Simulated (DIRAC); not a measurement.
# AsSe+: HF/cc-pVTZ (ECP-SO, core potential, basis special set)

Wanted: a single-point energy of AsSe+. 

The calculation is run with DIRAC 26.1 (patched).

## (1) The system as given

The species is AsSe+ (2 atoms), typed as a singlet with charge +1. Geometry: optimised at HF/ECP-SO.

Bond lengths: As1–Se2 2.123 Å.

## (2) The energy at HF/cc-pVTZ (ECP-SO, core potential, basis special set)

The input, mol.mol:

```
INTGRL
AsSe
basis from the library
C   2  1           A
       33.    1
As        0.00000000      0.00000000      0.00000000
LARGE BASIS cc-pVTZ-PP
ECPLIB ECPDS10MDFSO
       34.    1
Se        0.00000000      0.00000000      2.12335351
LARGE BASIS cc-pVTZ-PP
ECPLIB ECPDS10MDFSO
FINISH
```

The input, hf.inp:

```
# AsSe
**DIRAC
.WAVE FUNCTION
.PROPERTIES
**HAMILTONIAN
.ECP
**WAVE FUNCTION
.SCF
**PROPERTIES
.DIPOLE
**END OF INPUT
```

Command:

```bash
$ pam --inp=hf.inp --mol=mol.mol --noarch --mw=122 --aw=276
```

Output:

```text
*************************************************************************
    ********************* DIRAC: No title specified !!! *********************
    *************************************************************************

 Jobs in this run:
   * Wave function
   * Properties

    **************************************************************************
    ************************** General DIRAC set-up **************************
    **************************************************************************

[... 222 lines left out ...]
 - Dipole (and multipole) origin (a.u.) :   0.000000000000000   0.000000000000000   0.000000000000000
[... 37 lines left out ...]
 * Convergence on norm of error vector (gradient).
   Desired convergence:1.000D-07
[... 9 lines left out ...]
   Weight of old matrix    : 0.250
[... 34 lines left out ...]
                      Nuclear contribution to dipole moments
[... 67 lines left out ...]
* Convergence on norm of error vector (gradient).
[... 3 lines left out ...]
* ERGVAL - convergence in total energy
[... 1 line left out ...]
* EVCVAL - convergence in error vector (gradient)
[... 14 lines left out ...]
                                   TOTAL ENERGY
[... 10 lines left out ...]
   Total energy                             :    -702.82329767359181
[... 80 lines left out ...]
* Dipole moment:
[... 1 line left out ...]
          Electronic               Nuclear                  Total
          contribution             contribution             contribution
----------------------------------------------------------------------------
x         0.00000000 Debye         0.00000000 Debye         0.00000000 Debye
y         0.00000000 Debye         0.00000000 Debye         0.00000000 Debye
z         0.56638860 Debye        -2.63220219 Debye        -2.06581360 Debye
----------------------------------------------------------------------------
x         0.00000000 a.u.          0.00000000 a.u.          0.00000000 a.u.
y         0.00000000 a.u.          0.00000000 a.u.          0.00000000 a.u.
z         0.22283442 a.u.         -1.03558802 a.u.         -0.81275360 a.u.
----------------------------------------------------------------------------

 1 a.u. =   2.54174647 Debye

 * Closing HDF5 checkpoint file
    - Checkpoint file contains all required data, can be used for restarts
    - Checkpoint file closed

*****************************************************
********** E N D   of   D I R A C  output  **********
*****************************************************

>>>> Total WALL time used in DIRAC: 12s
```

It took 13 s on 1 thread of Arm Neoverse V1, shared host; peak memory 0.078 GiB.

## (3) What came out

At HF/cc-pVTZ (ECP-SO, core potential, basis special set):

| quantity | value |
| --- | --- |
| total energy | -702.82330 Eh |
| HOMO energy | -16.86 eV |
| LUMO energy | -7.07 eV |
| HOMO–LUMO gap | 9.80 eV |
